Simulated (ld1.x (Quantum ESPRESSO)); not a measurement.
# Cr: generating and testing a PAW potential, part 2 of 2

Aim: build the potential from the settings below, then test how well it stands in for the atom: other configurations, scattering, ghost states and the plane-wave cutoff that it needs.

ld1.x (Quantum ESPRESSO) 7.5; LDA (PW92), scalar-relativistic. Step numbers count through all parts.

### Step 3. Configuration tests

File Cr.test.in:

```
 &input
   title='Cr', zed=24., rel=1, dft='PW', iswitch=2,
   config='[Ar] 3d5 4s1 4p0'
 /
 &test
   file_pseudo='Cr.UPF', nconf=10,
   configts(1)='3s2 3p6 3d5 4s1 4p0',
   configts(2)='3s2 3p6 3d5 4s0 4p0',
   configts(3)='3s2 3p6 3d4 4s0 4p0',
   configts(4)='3s2 3p6 3d3 4s0 4p0',
   configts(5)='3s2 3p6 3d5 4s0 4p1',
   configts(6)='3s2 3p6 3d6 4s0 4p0',
   configts(7)='3s2 3p6 3d5 4s0.5 4p0',
   configts(8)='3s2 3p6 3d4 4s1 4p0',
   configts(9)='3s2 3p6 3d5 4s1 4p0', lsdts(9)=1,
   configts(10)='3s2 3p6 3d5 4s0 4p0', lsdts(10)=1
 /
```

Run with:

```bash
$ ld1.x < Cr.test.in > Cr.test.out
```

Cr.test.out, the pseudopotential blocks:

```text
     ---------------------- Testing the pseudopotential ----------------------

     Cr
     scalar relativistic calculation

     atomic number is 24.00   valence charge is 14.00
     dft =SLA  PW   NOGX NOGC   lsd =0 sic =0 latt =0  beta=0.20 tr2=1.0E-14
     mesh =1183 r(mesh) =  99.18097 xmin = -7.00 dx = 0.01250

     n l     nl             e AE (Ry)        e PS (Ry)    De AE-PS (Ry)
     1 0     3S   1( 2.00)       -5.40655       -5.40656        0.00001
     2 1     3P   1( 6.00)       -3.33306       -3.33306       -0.00000
     3 2     3D   1( 5.00)       -0.22996       -0.22996        0.00000
     2 0     4S   1( 1.00)       -0.30806       -0.30807        0.00001
     3 1     4P   1( 0.00)       -0.07928       -0.07929        0.00001

     eps = 3.3E-15  iter = 10

     Etot =   -2096.962162 Ry,   -1048.481081 Ha,  -28530.623666 eV
     Etotps =  -243.360036 Ry,    -121.680018 Ha,   -3311.081972 eV

     Ekin =     200.548176 Ry,     100.274088 Ha,    2728.596939 eV
     Encl =    -498.154858 Ry,    -249.077429 Ha,   -6777.742129 eV
     Ehrt =     147.287820 Ry,      73.643910 Ha,    2003.952886 eV
     Ecxc =     -93.041174 Ry,     -46.520587 Ha,   -1265.889667 eV
     (Ecc =      -0.221185 Ry,      -0.110593 Ha,      -3.009380 eV)

     ---------------------- End of pseudopotential test ----------------------

     ---------------------- Testing the pseudopotential ----------------------

     Cr
     scalar relativistic calculation

     atomic number is 24.00   valence charge is 14.00
     dft =SLA  PW   NOGX NOGC   lsd =0 sic =0 latt =0  beta=0.20 tr2=1.0E-14
     mesh =1183 r(mesh) =  99.18097 xmin = -7.00 dx = 0.01250

     n l     nl             e AE (Ry)        e PS (Ry)    De AE-PS (Ry)
     1 0     3S   1( 2.00)       -5.92656       -5.92394       -0.00262
     2 1     3P   1( 6.00)       -3.85564       -3.85749        0.00185
     3 2     3D   1( 5.00)       -0.74678       -0.74738        0.00059
     2 0     4S   1( 0.00)       -0.74823       -0.74678       -0.00145
     3 1     4P   1( 0.00)       -0.44811       -0.44715       -0.00097

     eps = 2.3E-17  iter = 20

     Etot =   -2096.437911 Ry,   -1048.218956 Ha,  -28523.490874 eV
     Etotps =  -242.836362 Ry,    -121.418181 Ha,   -3303.957023 eV
     dEtot_ae =       0.524251 Ry
     dEtot_ps =       0.523674 Ry,   Delta E=       0.000577 Ry

     Ekin =     199.402239 Ry,      99.701120 Ha,    2713.005674 eV
     Encl =    -489.707916 Ry,    -244.853958 Ha,   -6662.815621 eV
     Ehrt =     140.227392 Ry,      70.113696 Ha,    1907.890869 eV
     Ecxc =     -92.758078 Ry,     -46.379039 Ha,   -1262.037945 eV
     (Ecc =      -0.221185 Ry,      -0.110593 Ha,      -3.009380 eV)

     ---------------------- End of pseudopotential test ----------------------

     ---------------------- Testing the pseudopotential ----------------------

     Cr
     scalar relativistic calculation

     atomic number is 24.00   valence charge is 14.00
     dft =SLA  PW   NOGX NOGC   lsd =0 sic =0 latt =0  beta=0.20 tr2=1.0E-14
     mesh =1183 r(mesh) =  99.18097 xmin = -7.00 dx = 0.01250

     n l     nl             e AE (Ry)        e PS (Ry)    De AE-PS (Ry)
     1 0     3S   1( 2.00)       -6.96689       -6.96591       -0.00098
     2 1     3P   1( 6.00)       -4.88346       -4.88313       -0.00034
     3 2     3D   1( 4.00)       -1.70105       -1.70076       -0.00028
     2 0     4S   1( 0.00)       -1.37871       -1.37862       -0.00009
     3 1     4P   1( 0.00)       -0.98828       -0.98872        0.00044

     eps = 4.8E-15  iter = 18

     Etot =   -2095.236699 Ry,   -1047.618349 Ha,  -28507.147544 eV
     Etotps =  -241.634621 Ry,    -120.817310 Ha,   -3287.606500 eV
     dEtot_ae =       1.725463 Ry
     dEtot_ps =       1.725415 Ry,   Delta E=       0.000048 Ry

     Ekin =     199.156638 Ry,      99.578319 Ha,    2709.664102 eV
     Encl =    -476.291304 Ry,    -238.145652 Ha,   -6480.273319 eV
     Ehrt =     127.465206 Ry,      63.732603 Ha,    1734.252481 eV
     Ecxc =     -91.965161 Ry,     -45.982581 Ha,   -1251.249763 eV
     (Ecc =      -0.221185 Ry,      -0.110593 Ha,      -3.009380 eV)

     ---------------------- End of pseudopotential test ----------------------

     ---------------------- Testing the pseudopotential ----------------------

     Cr
     scalar relativistic calculation

     atomic number is 24.00   valence charge is 14.00
     dft =SLA  PW   NOGX NOGC   lsd =0 sic =0 latt =0  beta=0.20 tr2=1.0E-14
     mesh =1183 r(mesh) =  99.18097 xmin = -7.00 dx = 0.01250

     n l     nl             e AE (Ry)        e PS (Ry)    De AE-PS (Ry)
     1 0     3S   1( 2.00)       -8.25591       -8.25686        0.00095
     2 1     3P   1( 6.00)       -6.15235       -6.13569       -0.01666  !
     3 2     3D   1( 3.00)       -2.89564       -2.88127       -0.01437  !
     2 0     4S   1( 0.00)       -2.12806       -2.13837        0.01031  !
     3 1     4P   1( 0.00)       -1.65522       -1.66469        0.00947  !

     eps = 1.9E-15  iter = 26

     Etot =   -2092.956038 Ry,   -1046.478019 Ha,  -28476.117579 eV
     Etotps =  -239.359203 Ry,    -119.679602 Ha,   -3256.647865 eV
     dEtot_ae =       4.006124 Ry
     dEtot_ps =       4.000833 Ry,   Delta E=       0.005290 Ry

     Ekin =     199.480237 Ry,      99.740118 Ha,    2714.066884 eV
     Encl =    -460.815275 Ry,    -230.407637 Ha,   -6269.711213 eV
     Ehrt =     112.913486 Ry,      56.456743 Ha,    1536.266235 eV
     Ecxc =     -90.937651 Ry,     -45.468825 Ha,   -1237.269771 eV
     (Ecc =      -0.221185 Ry,      -0.110593 Ha,      -3.009380 eV)

     ---------------------- End of pseudopotential test ----------------------

     ---------------------- Testing the pseudopotential ----------------------

     Cr
     scalar relativistic calculation

     atomic number is 24.00   valence charge is 14.00
     dft =SLA  PW   NOGX NOGC   lsd =0 sic =0 latt =0  beta=0.20 tr2=1.0E-14
     mesh =1183 r(mesh) =  99.18097 xmin = -7.00 dx = 0.01250

     n l     nl             e AE (Ry)        e PS (Ry)    De AE-PS (Ry)
     1 0     3S   1( 2.00)       -5.50954       -5.50820       -0.00134
     2 1     3P   1( 6.00)       -3.43700       -3.43827        0.00126
     3 2     3D   1( 5.00)       -0.32984       -0.33039        0.00055
     2 0     4S   1( 0.00)       -0.37848       -0.37795       -0.00053
     3 1     4P   1( 1.00)       -0.13551       -0.13535       -0.00016

     eps = 9.5E-15  iter = 17

     Etot =   -2096.726942 Ry,   -1048.363471 Ha,  -28527.423334 eV
     Etotps =  -243.124990 Ry,    -121.562495 Ha,   -3307.884007 eV
     dEtot_ae =       0.235220 Ry
     dEtot_ps =       0.235046 Ry,   Delta E=       0.000174 Ry

     Ekin =     199.924503 Ry,      99.962251 Ha,    2720.111434 eV
     Encl =    -495.964288 Ry,    -247.982144 Ha,   -6747.937900 eV
     Ehrt =     145.866784 Ry,      72.933392 Ha,    1984.618695 eV
     Ecxc =     -92.951989 Ry,     -46.475994 Ha,   -1264.676235 eV
     (Ecc =      -0.221185 Ry,      -0.110593 Ha,      -3.009380 eV)

     ---------------------- End of pseudopotential test ----------------------

     ---------------------- Testing the pseudopotential ----------------------

     Cr
     scalar relativistic calculation

     atomic number is 24.00   valence charge is 14.00
     dft =SLA  PW   NOGX NOGC   lsd =0 sic =0 latt =0  beta=0.20 tr2=1.0E-14
     mesh =1183 r(mesh) =  99.18097 xmin = -7.00 dx = 0.01250

     n l     nl             e AE (Ry)        e PS (Ry)    De AE-PS (Ry)
     1 0     3S   1( 2.00)       -5.24053       -5.23732       -0.00322
     2 1     3P   1( 6.00)       -3.17296       -3.17458        0.00161
     3 2     3D   1( 6.00)       -0.11051       -0.11065        0.00014
     2 0     4S   1( 0.00)       -0.27455       -0.27350       -0.00105
     3 1     4P   1( 0.00)       -0.06840       -0.06814       -0.00026

     eps = 1.3E-15  iter = 21

     Etot =   -2096.835716 Ry,   -1048.417858 Ha,  -28528.903275 eV
     Etotps =  -243.234323 Ry,    -121.617162 Ha,   -3309.371557 eV
     dEtot_ae =       0.126446 Ry
     dEtot_ps =       0.125713 Ry,   Delta E=       0.000733 Ry

     Ekin =     199.623375 Ry,      99.811687 Ha,    2716.014375 eV
     Encl =    -498.961721 Ry,    -249.480861 Ha,   -6788.720058 eV
     Ehrt =     149.311567 Ry,      74.655784 Ha,    2031.487363 eV
     Ecxc =     -93.207544 Ry,     -46.603772 Ha,   -1268.153238 eV
     (Ecc =      -0.221185 Ry,      -0.110593 Ha,      -3.009380 eV)

     ---------------------- End of pseudopotential test ----------------------

     ---------------------- Testing the pseudopotential ----------------------

     Cr
     scalar relativistic calculation

     atomic number is 24.00   valence charge is 14.00
     dft =SLA  PW   NOGX NOGC   lsd =0 sic =0 latt =0  beta=0.20 tr2=1.0E-14
     mesh =1183 r(mesh) =  99.18097 xmin = -7.00 dx = 0.01250

     n l     nl             e AE (Ry)        e PS (Ry)    De AE-PS (Ry)
     1 0     3S   1( 2.00)       -5.65280       -5.65136       -0.00143
     2 1     3P   1( 6.00)       -3.58060       -3.58163        0.00102
     3 2     3D   1( 5.00)       -0.47589       -0.47626        0.00036
     2 0     4S   1( 0.50)       -0.52233       -0.52169       -0.00064
     3 1     4P   1( 0.00)       -0.25687       -0.25656       -0.00031

     eps = 8.4E-15  iter = 17

     Etot =   -2096.755296 Ry,   -1048.377648 Ha,  -28527.809112 eV
     Etotps =  -243.153282 Ry,    -121.576641 Ha,   -3308.268932 eV
     dEtot_ae =       0.206866 Ry
     dEtot_ps =       0.206755 Ry,   Delta E=       0.000111 Ry

     Ekin =     200.024356 Ry,     100.012178 Ha,    2721.469999 eV
     Encl =    -494.154184 Ry,    -247.077092 Ha,   -6723.310177 eV
     Ehrt =     143.878170 Ry,      71.939085 Ha,    1957.562224 eV
     Ecxc =     -92.901623 Ry,     -46.450812 Ha,   -1263.990978 eV
     (Ecc =      -0.221185 Ry,      -0.110593 Ha,      -3.009380 eV)

     ---------------------- End of pseudopotential test ----------------------

     ---------------------- Testing the pseudopotential ----------------------

     Cr
     scalar relativistic calculation

     atomic number is 24.00   valence charge is 14.00
     dft =SLA  PW   NOGX NOGC   lsd =0 sic =0 latt =0  beta=0.20 tr2=1.0E-14
     mesh =1183 r(mesh) =  99.18097 xmin = -7.00 dx = 0.01250

     n l     nl             e AE (Ry)        e PS (Ry)    De AE-PS (Ry)
     1 0     3S   1( 2.00)       -6.28555       -6.28870        0.00315
     2 1     3P   1( 6.00)       -4.20238       -4.19446       -0.00792  !
     3 2     3D   1( 4.00)       -1.03641       -1.03117       -0.00524  !
     2 0     4S   1( 1.00)       -0.85825       -0.86116        0.00291
     3 1     4P   1( 0.00)       -0.53032       -0.53171        0.00139

     eps = 7.5E-15  iter = 19

     Etot =   -2096.355684 Ry,   -1048.177842 Ha,  -28522.372107 eV
     Etotps =  -242.755179 Ry,    -121.377589 Ha,   -3302.852468 eV
     dEtot_ae =       0.606478 Ry
     dEtot_ps =       0.604857 Ry,   Delta E=       0.001621 Ry

     Ekin =     201.424982 Ry,     100.712491 Ha,    2740.526496 eV
     Encl =    -487.794207 Ry,    -243.897103 Ha,   -6636.778285 eV
     Ehrt =     136.004156 Ry,      68.002078 Ha,    1850.430816 eV
     Ecxc =     -92.390111 Ry,     -46.195055 Ha,   -1257.031494 eV
     (Ecc =      -0.221185 Ry,      -0.110593 Ha,      -3.009380 eV)

     ---------------------- End of pseudopotential test ----------------------

     ---------------------- Testing the pseudopotential ----------------------

     Cr
     scalar relativistic calculation

     atomic number is 24.00   valence charge is 14.00
     dft =SLA  PW   NOGX NOGC   lsd =1 sic =0 latt =0  beta=0.20 tr2=1.0E-14
     mesh =1183 r(mesh) =  99.18097 xmin = -7.00 dx = 0.01250

     n l     nl             e AE (Ry)        e PS (Ry)    De AE-PS (Ry)
     1 0     3S   1( 1.00)       -5.46425       -5.46268       -0.00157
     2 1     3P   1( 3.00)       -3.39057       -3.39142        0.00085
     3 2     3D   1( 5.00)       -0.28564       -0.28597        0.00033
     2 0     4S   1( 1.00)       -0.34086       -0.34045       -0.00041
     3 1     4P   1( 0.00)       -0.09535       -0.09522       -0.00013
     1 0     3S   2( 1.00)       -5.15466       -5.15581        0.00115
     2 1     3P   2( 3.00)       -3.08535       -3.08534       -0.00001
     3 2     3D   2( 0.00)       -0.01541       -0.01549        0.00009
     2 0     4S   2( 0.00)       -0.18684       -0.18701        0.00017
     3 1     4P   2( 0.00)       -0.01739       -0.01748        0.00009

     eps = 9.2E-15  iter = 36

     Etot =   -2097.336508 Ry,   -1048.668254 Ha,  -28535.716902 eV
     Etotps =  -243.734546 Ry,    -121.867273 Ha,   -3316.177434 eV
     dEtot_ae =      -0.374346 Ry
     dEtot_ps =      -0.374510 Ry,   Delta E=       0.000164 Ry

     Ekin =     200.784481 Ry,     100.392240 Ha,    2731.812026 eV
     Encl =    -499.307540 Ry,    -249.653770 Ha,   -6793.425169 eV
     Ehrt =     148.305158 Ry,      74.152579 Ha,    2017.794465 eV
     Ecxc =     -93.516644 Ry,     -46.758322 Ha,   -1272.358756 eV
     (Ecc =      -0.221185 Ry,      -0.110593 Ha,      -3.009380 eV)

     ---------------------- End of pseudopotential test ----------------------

     ---------------------- Testing the pseudopotential ----------------------

     Cr
     scalar relativistic calculation

     atomic number is 24.00   valence charge is 14.00
     dft =SLA  PW   NOGX NOGC   lsd =1 sic =0 latt =0  beta=0.20 tr2=1.0E-14
     mesh =1183 r(mesh) =  99.18097 xmin = -7.00 dx = 0.01250

     n l     nl             e AE (Ry)        e PS (Ry)    De AE-PS (Ry)
     1 0     3S   1( 1.00)       -6.00302       -5.99790       -0.00512  !
     2 1     3P   1( 3.00)       -3.93158       -3.93443        0.00284
     3 2     3D   1( 5.00)       -0.81728       -0.81822        0.00093
     2 0     4S   1( 0.00)       -0.78080       -0.77819       -0.00261
     3 1     4P   1( 0.00)       -0.46651       -0.46482       -0.00169
     1 0     3S   2( 1.00)       -5.68664       -5.68588       -0.00076
     2 1     3P   2( 3.00)       -3.62095       -3.62233        0.00138
     3 2     3D   2( 0.00)       -0.54475       -0.54493        0.00018
     2 0     4S   2( 0.00)       -0.64974       -0.64906       -0.00068
     3 1     4P   2( 0.00)       -0.38198       -0.38130       -0.00068

     eps = 3.0E-15  iter = 29

     Etot =   -2096.778045 Ry,   -1048.389022 Ha,  -28528.118623 eV
     Etotps =  -243.177385 Ry,    -121.588692 Ha,   -3308.596871 eV
     dEtot_ae =       0.184117 Ry
     dEtot_ps =       0.182652 Ry,   Delta E=       0.001466 Ry

     Ekin =     199.557243 Ry,      99.778621 Ha,    2715.114608 eV
     Encl =    -490.571941 Ry,    -245.285971 Ha,   -6674.571290 eV
     Ehrt =     141.027741 Ry,      70.513871 Ha,    1918.780168 eV
     Ecxc =     -93.190427 Ry,     -46.595214 Ha,   -1267.920357 eV
     (Ecc =      -0.221185 Ry,      -0.110593 Ha,      -3.009380 eV)

     ---------------------- End of pseudopotential test ----------------------
```

Energies count from the reference configuration 3s2 3p6 3d5 4s1 4p0; the error is all-electron less pseudo. Spin-polarised rows fill open shells by Hund's rule and count from the unpolarised reference.

| valence configuration | charge | ΔE all-electron (eV) | error AE − PS (meV) |
| --- | --- | --- | --- |
| 3s2 3p6 3d5 4s0 4p0 | +1 | 7.133 | +7.9 |
| 3s2 3p6 3d4 4s0 4p0 | +2 | 23.476 | +0.7 |
| 3s2 3p6 3d3 4s0 4p0 | +3 | 54.506 | +72 |
| 3s2 3p6 3d5 4s0 4p1 | 0 | 3.200 | +2.4 |
| 3s2 3p6 3d6 4s0 4p0 | 0 | 1.720 | +10.0 |
| 3s2 3p6 3d5 4s0.5 4p0 | +0.5 | 2.815 | +1.5 |
| 3s2 3p6 3d4 4s1 4p0 | +1 | 8.252 | +22 |
| 3s2 3p6 3d5 4s1 4p0 (spin-polarised) | 0 | -5.093 | +2.2 |
| 3s2 3p6 3d5 4s0 4p0 (spin-polarised) | +1 | 2.505 | +20 |

### Step 4. Logarithmic derivatives

Taken from the files of the generation run. The phase is arctan(r·u′/u) with u = r·R, unwrapped, with energies in Ry. A pole is an energy at which the radial function vanishes at the test radius. The pseudo phase is shifted by a multiple of π to meet the all-electron one at the reference energy. Levels narrower than the energy grid can be missing from the poles. Left out: p, where the overlap operator is not positive , so their phases aren't trusted. The last column is the largest difference on the grid between −1 and +1 Ry.

```tsv
channel	radius (bohr)	reference (Ry)	poles AE	poles PS	window around the reference with phases within 0.05 rad (Ry)	largest difference near zero (rad)
s	1.70	-0.31	-4.92	-4.92	the whole range	0.000
d	1.70	-0.23	0.94	0.94	the whole range	0.000
```

Phases (rad) along the scan:

| E (Ry) | d AE | d PS | s AE | s PS |
| --- | --- | --- | --- | --- |
| -7.00 | 1.348 | 1.348 | 1.197 | 1.197 |
| -6.48 | 1.339 | 1.339 | 1.074 | 1.074 |
| -5.96 | 1.328 | 1.328 | 0.536 | 0.536 |
| -5.44 | 1.316 | 1.316 | -1.232 | -1.232 |
| -4.92 | 1.302 | 1.302 | -1.572 | -1.572 |
| -4.40 | 1.285 | 1.285 | -1.674 | -1.673 |
| -3.88 | 1.264 | 1.263 | -1.728 | -1.728 |
| -3.36 | 1.236 | 1.236 | -1.767 | -1.767 |
| -2.84 | 1.200 | 1.200 | -1.800 | -1.800 |
| -2.32 | 1.146 | 1.146 | -1.832 | -1.832 |
| -1.80 | 1.059 | 1.059 | -1.866 | -1.866 |
| -1.28 | 0.887 | 0.887 | -1.904 | -1.904 |
| -0.76 | 0.419 | 0.419 | -1.949 | -1.949 |
| -0.24 | -0.711 | -0.711 | -2.005 | -2.005 |
| 0.28 | -1.321 | -1.321 | -2.079 | -2.079 |
| 0.80 | -1.536 | -1.536 | -2.183 | -2.183 |
| 1.32 | -1.648 | -1.648 | -2.336 | -2.335 |
| 1.84 | -1.725 | -1.725 | -2.572 | -2.570 |
| 2.36 | -1.791 | -1.791 | -2.931 | -2.928 |
| 2.88 | -1.857 | -1.857 | -3.383 | -3.378 |
| 3.40 | -1.934 | -1.934 | -3.784 | -3.778 |
| 3.92 | -2.033 | -2.034 | -4.058 | -4.052 |
| 4.44 | -2.177 | -2.178 | -4.233 | -4.228 |
| 4.96 | -2.409 | -2.411 | -4.349 | -4.344 |

### Step 5. Plane-wave convergence, by spherical Bessel functions

This step uses the generator's waves and projectors in a separate script. Basis: spherical Bessel functions vanishing at 20 bohr, q² up to the cutoff; potential fixed at the reference.

No cutoffs are read. The overlap operator is not positive in p (lowest eigenvalue -0.793), so the test is not defined there. The ghost test is not conclusive.

### Step 6. What came out

What follows sums up all 2 parts.

| quantity | value |
| --- | --- |
| cutoffs | not determined |
| bound ghosts | not determined |
| largest test error (AE − PS), unpolarised tests | +72 meV, for 3s2 3p6 3d3 4s0 4p0 |
| largest phase difference near zero energy, channels read | 0.000 rad |
| lowest eigenvalue of the overlap (Bessel basis) | -0.793 (p) |

What this shows: The overlap operator is not positive definite in p, so a plane-wave run would break down once the basis is large enough. By total energies transferability is fair: the largest error is 72 meV on 54.5 eV, for 3s2 3p6 3d3 4s0 4p0. That test lies far up in energy; among those under 40 eV, nearer to bonding, the largest error is 22 meV. No cutoffs are read. Ghosts could not be judged. Near zero energy the phases of the channels with partial waves that could be evaluated agree within 0.001 rad.

The calculation behind this took 3.6 s of wall time on one thread of Arm Neoverse N1. The machine was shared with other jobs, which can slow a run.
